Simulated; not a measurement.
The system is MoSe.

```
CELL_PARAMETERS angstrom
0.00000 2.89288 2.89288
2.89288 0.00000 2.89288
2.89288 2.89288 0.00000
ATOMIC_POSITIONS crystal
Mo 0.00000 0.00000 0.00000
Se 0.50000 0.50000 0.50000
```

The cell was built by a generator and needn't be a form met in nature.

* Program: an electronic-structure code
* Task: relaxation of cell and atoms
* Functional: PBEsol0
* Potentials or basis: built-in PAW
* Cutoff: 420 eV (not typed: the program's choice for these potentials)
* k mesh: 4 × 4 × 4
* Occupations: fermi-dirac, width 0.05 eV
* Spin: no spin polarisation

At the start: volume 24.21 Å³/atom.

Q: How do energy, volume and symmetry change on relaxing?

A: It ends after 6 steps and the volume is 16.61 Å³/atom (-31.4 %); space group Fm-3m (No. 225, to 0.05 Å).

Step by step:
```tsv
step	energy change (eV)	largest force (eV/Å)	volume (Å³)
1	0.0000	0.0000	48.42
2	-1.0875	0.0000	41.68
3	-1.7779	0.0000	35.59
4	-1.8293	0.0000	31.89
5	-1.8609	0.0000	33.21
6	-1.8591	0.0000	33.21
```

Final structure:
```xyz
2
Lattice="0.0000 2.5513 2.5513 2.5513 0.0000 2.5513 2.5513 2.5513 0.0000" Properties=species:S:1:pos:R:3 pbc="T T T"
Mo    0.0000    0.0000    0.0000
Se    2.5513    2.5513    2.5513
```

Caveat: the k mesh is coarse (spacing up to 0.47 Å⁻¹), so the values aren't converged, least of all with exact exchange; the volume moved by over 15 %; the plane-wave basis is chosen anew once the cell has moved, so the energies of steps on either side of that aren't comparable; the PAW data sets come from PBE, with cores solved anew for the run's functional, which leaves a small shift of forces and pressure.

Run time: a run of the PBEsol0 cell relaxation behind this (2 atoms in its input) took 93 s of wall time on 2 threads of Intel Xeon Platinum 8259CL (Skylake/Cascade Lake), with a peak memory of 0.89 GiB. Command: `dft run input.yaml --threads 2 --pin off --max-ram 5632MiB --backend cpu --events-out ev --progress --plain --runs-dir out`. The host was shared with other jobs. The program was a development build.
